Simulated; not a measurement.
# CO2 (CO2-III): the structure under pressure, part 4 of 4

The task, for CO2 (CO2-III): follow the structure under pressure.

DFT PBEsol, scalar-relativistic, plane waves, PAW.

### 5 Cell and atoms relaxed at 40 GPa

It takes the final geometry of step 4.

input.yaml reads:

```yaml
crystal:
  lattice:
    - [2.1370241735, -2.0006581137, 0.0]
    - [2.1370241735, 2.0006581137, 0.0]
    - [0.0, 0.0, 5.6819097587]
  atoms:
    - { symbol: C, position: [0.0, 0.0, 0.0] }
    - { symbol: C, position: [0.5, 0.5, 0.5] }
    - { symbol: O, position: [0.7689784928, 0.2310215072, 0.1221791284] }
    - { symbol: O, position: [0.2310215072, 0.7689784928, 0.8778208716] }
    - { symbol: O, position: [0.7310215072, 0.2689784928, 0.6221791284] }
    - { symbol: O, position: [0.2689784928, 0.7310215072, 0.3778208716] }
scf:
  occupations: { method: fixed }
output:
  forces: true
  stress: true
  eigenvalues: true
  write_density: true
  write_potential: true
  elf: true
  volumetric_format: npy
hamiltonian:
  xc: pbesol
basis:
  ecutwfc: 600
kpoints:
  mp_grid: { grid: [6, 6, 5] }
relax:
  f_tol: 0.003
  max_steps: 60
  cell: { stress_tol: 0.03, p_target: 40 }
```

The run is started by

```console
$ dft run input.yaml --threads 3 --pin off --max-ram 8192MiB --backend cpu --events-out ev --progress --plain --runs-dir out
```

Standard output:

```text
Warning: RAYON_NUM_THREADS=3 ignored (pool sized by the plan → 3); use --threads N
Engine: dft, x86_64-unknown-linux-gnu
Pseudopotentials: kind: paw
Pseudopotential: C, paw, valence charge 4, recommended cutoff 420 eV (normal), C.paw
Pseudopotential: O, paw, valence charge 6, recommended cutoff 420 eV (normal), O.paw
Functional definition: PBEsol
  exchange = pbesol_x
  correlation = pbesol_c
Crystal: 6 atoms, lattice volume = 48.585 Å³
Basis set: ecut = 600 eV, 1613 PW (Γ), exchange–correlation on 48×48×96 points (8 copies of the dense FFT grid, shifted against one another)
Bands: 22, of which v1, the nominal top of the filled ones, is band 16 counted from 1 (15 counted from 0)
Symmetry: 8 space group operations
Space group: Cmce (ITA 64), of the structure as read, at distance tolerance 3.6e-5 Å
k-points: 39 of 180
Non-local potential: C, projectors of the file, l = 0: 2, l = 1: 2, l = 2: 1
Non-local potential: O, projectors of the file, l = 0: 2, l = 1: 2, l = 2: 1
PAW form: soft (Blöchl's): semilocal exchange-correlation on the pseudo side does not see the compensation charge
PAW frozen core: C, regenerated for the run's functional, and the local potential with it (the file was generated under x = pbe(κ = 0.804, μ = 0.2195149727645171), c = pbe(β = 0.06672455060314922))
PAW frozen core: O, regenerated for the run's functional, and the local potential with it (the file was generated under x = pbe(κ = 0.804, μ = 0.2195149727645171), c = pbe(β = 0.06672455060314922))
PAW one-centre angular grid: C, 110 points (default); XC on 64 Gauss nodes
PAW one-centre angular grid: O, 110 points (default); XC on 64 Gauss nodes
Initial density: superposition of atomic densities (neutral atoms: chi_scale 0, normalization atom), corrected by the library's trained network
Initial wavefunctions: pseudopotential atomic-orbital guess
Functional: x = pbesol(κ = 0.804, μ = 0.12345679012345678), c = pbesol(β = 0.046)
SCF iter   1: F=—  HF=-2732.606965 eV  |F-HF|=—  |Δ(HF+E_count)|=         —  Δρ=2.03e-2  dr2=1.46e-1  ethr=1.77e-3  ⟨swp⟩=4.3  Hψ=3636  notcnv=0  defer=110
preconditioner: auto → none  [insulator: Δε(μ)=4.735 eV  Ē_g=16.998 eV  n_scr=16 (ndim 8)  ℏωp=30.1 eV  f_vac=0.000  ε∞_Penn≈4.1]
SCF iter   2: F=—  HF=-2732.584448 eV  |F-HF|=—  |Δ(HF+E_count)|=   2.25e-2  Δρ=1.09e-2  dr2=4.50e-2  ethr=4.56e-4  ⟨swp⟩=2.0  Hψ=1806  notcnv=0  defer=145
SCF iter   3: F=—  HF=-2732.572719 eV  |F-HF|=—  |Δ(HF+E_count)|=   1.17e-2  Δρ=2.39e-3  dr2=9.25e-4  ethr=1.41e-4  ⟨swp⟩=2.0  Hψ=1425  notcnv=0  defer=154
SCF iter   4: F=—  HF=-2732.573593 eV  |F-HF|=—  |Δ(HF+E_count)|=   8.74e-4  Δρ=2.78e-4  dr2=1.22e-5  ethr=2.89e-6  ⟨swp⟩=2.5  Hψ=1475  notcnv=0  defer=156
SCF iter   5: F=—  HF=-2732.573526 eV  |F-HF|=—  |Δ(HF+E_count)|=   6.72e-5  Δρ=9.50e-5  dr2=1.04e-6  ethr=3.81e-8  ⟨swp⟩=2.3  Hψ=1390  notcnv=0  defer=61
SCF iter   6: F=-2732.573526 eV  HF=-2732.573526 eV  |F-HF|=5.50e-8  |Δ(HF+E_count)|=   3.09e-7  Δρ=1.38e-5  dr2=7.09e-8  ethr=3.13e-10  ⟨swp⟩=15.3  Hψ=7048  notcnv=0
SCF 1 converged in 6 iterations: F = -2732.573526 eV  dr2 = 7.09e-8
relax step   1: F+E_penalty+E_count = -2732.57352619 eV  Δ(F+E_penalty+E_count) = +0.000e0 eV  max|allowed force component| = 1.484e-3 eV/Å  Δτ_max = 0.0000 Å  P = +29.995 GPa  Ω = 48.585 Å³  (6 SCF iters, dr2 threshold 1.00e-7 eV, accepted)
Crystal: 6 atoms, lattice volume = 43.591 Å³
Basis set: ecut = 600 eV, 1475 PW (Γ), exchange–correlation on 48×48×96 points (8 copies of the dense FFT grid, shifted against one another)
Initial density: handed on by an earlier stage of this run
Initial wavefunctions: those handed on with the density
iter 1 solved again at ethr=2.83e-4 eV; its pass at ethr=3.10e-3 eV (dr2=9.06e-2 eV) is discarded
SCF iter   1: F=—  HF=-2731.398195 eV  |F-HF|=—  |Δ(HF+E_count)|=         —  Δρ=1.70e-2  dr2=8.65e-2  ethr=2.83e-4  ⟨swp⟩=1.7  Hψ=4375  notcnv=0  defer=77
preconditioner: auto → none  [insulator: Δε(μ)=4.303 eV  Ē_g=17.455 eV  n_scr=16 (ndim 8)  ℏωp=31.8 eV  f_vac=0.000  ε∞_Penn≈4.3]
SCF iter   2: F=—  HF=-2731.373551 eV  |F-HF|=—  |Δ(HF+E_count)|=   2.46e-2  Δρ=8.09e-3  dr2=1.24e-2  ethr=2.70e-4  ⟨swp⟩=2.0  Hψ=1486  notcnv=0  defer=152
SCF iter   3: F=—  HF=-2731.370908 eV  |F-HF|=—  |Δ(HF+E_count)|=   2.64e-3  Δρ=3.29e-3  dr2=2.65e-3  ethr=3.88e-5  ⟨swp⟩=2.0  Hψ=1482  notcnv=0  defer=156
SCF iter   4: F=—  HF=-2731.370473 eV  |F-HF|=—  |Δ(HF+E_count)|=   4.35e-4  Δρ=1.08e-3  dr2=1.70e-4  ethr=8.27e-6  ⟨swp⟩=2.2  Hψ=1331  notcnv=0  defer=156
SCF iter   5: F=—  HF=-2731.370495 eV  |F-HF|=—  |Δ(HF+E_count)|=   2.21e-5  Δρ=1.35e-4  dr2=2.58e-6  ethr=5.32e-7  ⟨swp⟩=2.4  Hψ=1191  notcnv=0  defer=64
SCF iter   6: F=-2731.370496 eV  HF=-2731.370496 eV  |F-HF|=1.50e-8  |Δ(HF+E_count)|=   1.61e-6  Δρ=1.29e-5  dr2=2.32e-8  ethr=1.87e-9  ⟨swp⟩=15.2  Hψ=7251  notcnv=0
SCF 2 converged in 6 iterations: F = -2731.370496 eV  dr2 = 2.32e-8
relax step   2: F+E_penalty+E_count = -2731.37049628 eV  Δ(F+E_penalty+E_count) = +1.203e0 eV  max|allowed force component| = 6.760e-2 eV/Å  Δτ_max = 0.0345 Å  P = +48.566 GPa  Ω = 43.591 Å³  energy of the carried Pulay correction = +2.197e-3 eV  (6 SCF iters, dr2 threshold 6.00e-7 eV, accepted)
Crystal: 6 atoms, lattice volume = 45.817 Å³
Basis set: ecut = 600 eV, 1529 PW (Γ), exchange–correlation on 48×48×96 points (8 copies of the dense FFT grid, shifted against one another)
iter 1 solved again at ethr=7.37e-5 eV; its pass at ethr=3.10e-3 eV (dr2=2.36e-2 eV) is discarded
SCF iter   1: F=—  HF=-2731.986654 eV  |F-HF|=—  |Δ(HF+E_count)|=         —  Δρ=8.10e-3  dr2=2.18e-2  ethr=7.37e-5  ⟨swp⟩=1.9  Hψ=4315  notcnv=0  defer=68
preconditioner: auto → none  [insulator: Δε(μ)=4.492 eV  Ē_g=17.222 eV  n_scr=16 (ndim 8)  ℏωp=31.0 eV  f_vac=0.000  ε∞_Penn≈4.2]
SCF iter   2: F=—  HF=-2731.980909 eV  |F-HF|=—  |Δ(HF+E_count)|=   5.74e-3  Δρ=3.97e-3  dr2=3.31e-3  ethr=6.80e-5  ⟨swp⟩=2.0  Hψ=1483  notcnv=0  defer=155
SCF iter   3: F=—  HF=-2731.980235 eV  |F-HF|=—  |Δ(HF+E_count)|=   6.74e-4  Δρ=1.57e-3  dr2=6.66e-4  ethr=1.04e-5  ⟨swp⟩=2.0  Hψ=1482  notcnv=0  defer=156
SCF iter   4: F=—  HF=-2731.980156 eV  |F-HF|=—  |Δ(HF+E_count)|=   7.97e-5  Δρ=6.26e-4  dr2=9.12e-5  ethr=2.08e-6  ⟨swp⟩=2.0  Hψ=1287  notcnv=0  defer=63
SCF iter   5: F=—  HF=-2731.980140 eV  |F-HF|=—  |Δ(HF+E_count)|=   1.58e-5  Δρ=1.15e-4  dr2=2.85e-6  ethr=2.85e-7  ⟨swp⟩=2.3  Hψ=1439  notcnv=0  defer=63
SCF iter   6: F=-2731.980140 eV  HF=-2731.980140 eV  |F-HF|=2.49e-8  |Δ(HF+E_count)|=   4.63e-7  Δρ=1.31e-5  dr2=6.44e-8  ethr=1.87e-9  ⟨swp⟩=14.3  Hψ=6998  notcnv=0
SCF 3 converged in 6 iterations: F = -2731.980140 eV  dr2 = 6.44e-8
relax step   3: F+E_penalty+E_count = -2731.98014024 eV  Δ(F+E_penalty+E_count) = -6.096e-1 eV  max|allowed force component| = 2.067e-2 eV/Å  Δτ_max = 0.0159 Å  P = +39.165 GPa  Ω = 45.817 Å³  energy of the carried Pulay correction = +1.178e-3 eV  (6 SCF iters, dr2 threshold 6.00e-7 eV, accepted)
[... 9 lines left out ...]
relax step   4: F+E_penalty+E_count = -2731.96426984 eV  Δ(F+E_penalty+E_count) = +1.587e-2 eV  max|allowed force component| = 4.118e-1 eV/Å  Δτ_max = 0.0045 Å  P = +41.912 GPa  Ω = 45.771 Å³  energy of the carried Pulay correction = +1.198e-3 eV  (5 SCF iters, dr2 threshold 6.00e-7 eV, rejected (line search))
[... 11 lines left out ...]
relax step   5: F+E_penalty+E_count = -2731.95746663 eV  Δ(F+E_penalty+E_count) = +2.267e-2 eV  max|allowed force component| = 2.635e-3 eV/Å  Δτ_max = 0.0004 Å  P = +39.662 GPa  Ω = 45.725 Å³  energy of the carried Pulay correction = +1.218e-3 eV  (7 SCF iters, accepted)
[... 8 lines left out ...]
relax step   6: F+E_penalty+E_count = -2731.93453257 eV  Δ(F+E_penalty+E_count) = +2.293e-2 eV  max|allowed force component| = 1.804e-3 eV/Å  Δτ_max = 0.0006 Å  P = +40.010 GPa  Ω = 45.632 Å³  energy of the carried Pulay correction = +1.260e-3 eV  (4 SCF iters, dr2 threshold 4.39e-7 eV, accepted)
[... 8 lines left out ...]
relax step   7: F+E_penalty+E_count = -2731.93343919 eV  Δ(F+E_penalty+E_count) = +1.093e-3 eV  max|allowed force component| = 1.424e-3 eV/Å  Δτ_max = 0.0001 Å  P = +40.023 GPa  Ω = 45.628 Å³  energy of the carried Pulay correction = +1.262e-3 eV  (3 SCF iters, dr2 threshold 1.22e-8 eV, accepted)
[... 9 lines left out ...]
relax step   8: F+E_penalty+E_count = -2731.93424099 eV  Δ(F+E_penalty+E_count) = -8.018e-4 eV  max|allowed force component| = 3.147e-4 eV/Å  Δτ_max = 0.0004 Å  P = +40.003 GPa  Ω = 45.631 Å³  energy of the carried Pulay correction = +1.261e-3 eV  (5 SCF iters, dr2 threshold 1.19e-8 eV, accepted)
Basis set: ecut = 600 eV, 1521 PW (Γ), exchange–correlation on 48×48×90 points (8 copies of the dense FFT grid, shifted against one another)
Initial wavefunctions: pseudopotential atomic-orbital guess (no wavefunctions were taken with the density)
iter 1 solved again at ethr=2.24e-8 eV; its pass at ethr=3.10e-3 eV (dr2=7.17e-6 eV) is discarded
SCF iter   1: F=—  HF=-2731.933095 eV  |F-HF|=—  |Δ(HF+E_count)|=         —  Δρ=1.27e-4  dr2=5.70e-7  ethr=2.24e-8  ⟨swp⟩=4.2  Hψ=6301  notcnv=0  defer=153
preconditioner: auto → none  [insulator: Δε(μ)=4.535 eV  Ē_g=17.269 eV  n_scr=16 (ndim 8)  ℏωp=31.1 eV  f_vac=0.000  ε∞_Penn≈4.2]
SCF iter   2: F=—  HF=-2731.933088 eV  |F-HF|=—  |Δ(HF+E_count)|=   7.51e-6  Δρ=6.41e-5  dr2=1.46e-7  ethr=1.78e-9  ⟨swp⟩=2.5  Hψ=1349  notcnv=0  defer=112
SCF iter   3: F=—  HF=-2731.933088 eV  |F-HF|=—  |Δ(HF+E_count)|=   4.59e-7  Δρ=1.04e-5  dr2=3.74e-8  ethr=4.56e-10  ⟨swp⟩=2.4  Hψ=1515  notcnv=0  defer=112
SCF iter   4: F=—  HF=-2731.933088 eV  |F-HF|=—  |Δ(HF+E_count)|=   9.85e-9  Δρ=1.38e-6  dr2=1.60e-10  ethr=1.17e-10  ⟨swp⟩=2.0  Hψ=1348  notcnv=0  defer=112
SCF iter   5: F=-2731.933088 eV  HF=-2731.933088 eV  |F-HF|=8.64e-12  |Δ(HF+E_count)|=  1.78e-10  Δρ=2.90e-7  dr2=5.83e-12  ethr=1.00e-12  ⟨swp⟩=12.7  Hψ=5331  notcnv=0
SCF 9 converged in 5 iterations: F = -2731.933088 eV  dr2 = 5.83e-12
relax step   9: F+E_penalty+E_count = -2731.93308833 eV  Δ(F+E_penalty+E_count) = +1.153e-3 eV  max|allowed force component| = 1.573e-3 eV/Å  Δτ_max = 0.0000 Å  P = +39.999 GPa  Ω = 45.631 Å³  stress off target by 1.57e-2 GPa  SCF on the basis re-selected at this cell (its energy is not comparable with the rows above)  (5 SCF iters)
basis re-selected at this cell: Δ(F+E_penalty+E_count) = +1.153e-3 eV, ΔP = -0.004 GPa vs the last step (what re-selecting the basis moved, of the pressure what is left beyond the Pulay correction that the steps carried, after the strain that the cell walked since its last selection, with what the two solves' SCF thresholds leave and, on support functions, any second-order correction that the steps lacked; it is no measure of the basis error at this ecutwfc). The dense FFT grid was sized anew with the basis: this SCF ran on 24×24×45 points, the steps before it on 24×24×48, so part of this shift can come from that change (see relax.cell in the input reference). This SCF's stress stands 1.57e-2 GPa from its target on what of the cell is left free (relax.cell.stress_tol is 3.00e-2 GPa) and its largest allowed force component is 1.57e-3 eV/Å (relax.f_tol is 3.00e-3 eV/Å): within both
SCF converged after 5 iterations
Free energy (F): -2731.933088 eV
Harris-Foulkes:  -2731.933088 eV  (|F-HF|=8.64e-12)
Internal energy: -2731.933088 eV  (E = F + TS)
E sigma→0 (E₀):  -2731.933088 eV
Fermi energy:    5.356858 eV
--- Per-component energies (eV) ---
  E_band       = -103.320494
  E_kinetic    = 887.002448
  E_local      = -1559.685038  (includes V_loc(G=0)·N_el)
  E_nonlocal   = 255.159078
  E_hartree    = 481.271573
  E_xc         = -383.111733
  E_vxc        = -487.510542  (∫ρ·V_xc dr)
  E_paw        = -803.722061  (= ΣΔE_a)
  E_vpaw       = -160.832045  (= ΣTr[D̂ρ^β])
  E_aug_tail   = 0.002461  (compensation charges beyond the density's cutoff)
  E_ewald      = -1609.033168
  E_core_change = 0.183353  (= ΣΔE_core)
  E_smearing   = -0.000000  (= −TS)
  E_closure    = -0.000000  (closes the sum)
  Σ components = -2731.933088   (vs F -2731.933088, Δ=0.00e0)
--- Forces (eV/Å), atoms counted from 1 ---
  atom   1  C     -0.00000000     0.00000000    -0.00000000
  atom   2  C     -0.00000000     0.00000000     0.00000000
  atom   3  O     -0.00000000     0.00157294     0.00117608
  atom   4  O      0.00000000    -0.00157294    -0.00117608
  atom   5  O      0.00000000    -0.00157294     0.00117608
  atom   6  O     -0.00000000     0.00157294    -0.00117608
  max |Σ_I F_I| component: 5.55e-17 eV/Å
--- Stress (GPa, compression-positive) ---
       39.984333       0.000000      -0.000000
        0.000000      40.005427       0.000000
       -0.000000       0.000000      40.006753
  P = ⅓ Tr σ = 39.9988 GPa (399.988 kbar)
--- Band table (eV; the first three rows and the last of 39) ---
  k-point 0: bands = ["-17.7389", "-16.6606", "-15.5047", "-14.7978", "-2.7334", "-0.9357", "-0.7423", "0.3285", "2.0249", "2.2555", "2.2668", "2.5127", "2.5600", "2.5730", "3.4198", "3.8576", "9.8917", "11.0761", "11.5855", "13.2142", "14.3486", "16.5175"]
  k-point 1: bands = ["-17.6659", "-16.8253", "-15.3741", "-14.8342", "-2.6061", "-1.2012", "-0.6095", "0.3890", "2.0262", "2.0433", "2.2035", "2.3388", "2.6758", "2.8116", "3.4566", "3.7484", "10.0542", "11.3413", "11.4169", "13.5632", "14.0152", "16.1762"]
  k-point 2: bands = ["-17.4579", "-17.1510", "-15.1394", "-14.9475", "-2.2464", "-1.7301", "-0.2455", "0.2033", "1.8876", "2.0383", "2.0992", "2.1955", "2.9752", "3.1336", "3.3080", "3.4729", "10.4727", "10.9887", "12.1158", "13.1498", "14.3961", "15.3621"]
  k-point 38: bands = ["-15.8435", "-15.7224", "-15.5060", "-15.4638", "-2.8874", "-2.5661", "-2.5392", "-2.0828", "-0.2506", "0.0411", "0.7431", "0.7657", "2.6780", "3.2759", "3.7460", "4.5407", "13.0972", "14.0691", "14.7299", "14.8941", "16.8816", "17.8682"]
--- Relaxed structure (8 steps of the walk, 7 accepted, 1 SCFs on fresh bases) ---
  F+E_penalty+E_count = -2731.93308833 eV   max|allowed force component| = 1.573e-3 eV/Å   (the final SCF, on the basis selected at the relaxed cell)
  cell:  # Å, volume = 45.6312 Å³
    - [2.0808585859149358, -1.9608346871431013, 0.0]
    - [2.0808585859149358, 1.9608346871431013, 0.0]
    - [0.0, 0.0, 5.591759661933032]
  atoms:
    - { symbol: C, position: [1.443716110393002e-19, -1.443716110393002e-19, 1.9876719465254783e-21] }
    - { symbol: C, position: [0.5, 0.5, 0.5000000000000001] }
    - { symbol: O, position: [0.7647278973738301, 0.23527210262616988, 0.12385118605689593] }
    - { symbol: O, position: [0.23527210262616993, 0.7647278973738301, 0.8761488139431042] }
    - { symbol: O, position: [0.7352721026261702, 0.26472789737383007, 0.623851186056896] }
    - { symbol: O, position: [0.26472789737383007, 0.7352721026261702, 0.37614881394310407] }
```

It took 25 s on 3 threads of AMD EPYC 7R43 (Zen 3), shared host; peak memory 0.42 GiB.

Step by step:

```csv
step,E - E(step 1) (eV/cell),largest force component (eV/Å),pressure (GPa),volume (Å³)
1,0.0000,0.0015,29.99,48.59
2,1.2030,0.0676,48.57,43.59
3,0.5934,0.0207,39.17,45.82
4,0.6093,0.4118,41.91,45.77
5,0.6161,0.0026,39.66,45.72
6,0.6390,0.0018,40.01,45.63
7,0.6401,0.0014,40.02,45.63
8,0.6393,0.0003,40.00,45.63
9,0.6404,0.0016,40.00,45.63
```

Step 1 is the start. Step 9 repeats the geometry before it on a plane-wave basis chosen anew for that cell, so its energy need not be comparable with the rows above. Step 4 was tried and not accepted.

Lengths and angles in the start's conventional setting:

«Before» is this run's own start.

|  | before | after | change |
| --- | --- | --- | --- |
| a (Å) | 4.274 | 4.162 | -2.6 % |
| b (Å) | 4.001 | 3.922 | -2.0 % |
| c (Å) | 5.682 | 5.592 | -1.6 % |
| volume (Å³/atom) | 8.10 | 7.61 | -6.1 % |
| shortest distance (Å) | 1.156 | 1.154 | -0.2 % |
| space group (0.01 Å) | Cmce | Cmce | same |

Forces and stress were held to the start's 8 operations: a distortion of lower symmetry was not tested.

The maps below are laid out on this run's own conventional cell (a, b, c = 4.162, 3.922, 5.592 Å).

Density in a lattice plane of the grid's cell (edges 3.92 and 5.59 Å, at 0.000 of the third edge), which holds C and O.

Ten even steps from ' ' (0.08 e/Å³) to '@' (7.28 e/Å³):
```
::....              ..--++++==--
....                --##@@%%++--
                    --##@@%%++::
                    ..--++==::..
        ....            ....    
    ..--++==::..                
    --##@@%%++::                
    --##@@%%++--....            
    ..--++++==--::....          
      ....::::::::::::::....    
            ....::--==++++--..  
              ....--++%%@@##--  
                  ::++%%@@##--  
                  ..::==++--..  
      ....            ....      
  ..::==++--..                  
  ::++%%@@##--                  
..--++%%@@##--                ..
::--==++++--..              ....
::::::::....          ....::::::
```
Columns run along the first of these edges and rows up along the second, over one cell in 16 and 20 even steps from the bottom left corner. Atoms in the plane (fractional): C at (0.00, 0.00), C at (0.50, 0.50), O at (0.24, 0.12), O at (0.76, 0.88), O at (0.26, 0.62), O at (0.74, 0.38).

ELF in the same plane.

Ten even steps from '0' (0.00) to '9' (0.87):
```
3367642016997797
7653200038983479
7420000028985578
3113443005999987
0159998301599983
0599998731134430
2898557874200000
3898347976532000
1699779733676420
0268898303898862
1024676337977996
3000235679743898
2000002478755898
0034431137899995
0389995103899951
3789999500344311
7875589820000024
7974389830002356
3797799610246763
0289886202688982
```
Columns run along the first of these edges and rows up along the second, over one cell in 16 and 20 even steps from the bottom left corner. Atoms in the plane (fractional): C at (0.00, 0.00), C at (0.50, 0.50), O at (0.24, 0.12), O at (0.76, 0.88), O at (0.26, 0.62), O at (0.74, 0.38).

Both are smooth fields of the valence electrons: close to the nuclei they are not physical.

Outside the cores ELF peaks at 0.88 beside O, off the lines to its neighbours, 0.6 Å from O; 0.82 between the atoms, 0.6 Å from C.

### 6 The runs side by side

The summary covers parts 1 to 4.

```
step  volume (Å³/atom)  pressure (GPa)  energy above the lowest (meV/atom)  gap on the mesh (eV)  time
   2             10.03            10.0                                 0.0                  5.95  48 s
   3              8.80            20.0                               110.6                  5.34  35 s
   4              8.10            30.0                               219.3                  4.90  30 s
   5              7.61            40.0                               326.1                  4.53  25 s
```

**Reading.** From 10 to 40 GPa the volume falls by 24.2 %, and the gap on the mesh goes from 5.95 eV to 4.53 eV. The space group stays Cmce, which the runs' symmetry holds.

The gaps are Kohn-Sham values of a semilocal functional, not quasiparticle or optical gaps. Such gaps usually fall short of the measured ones.
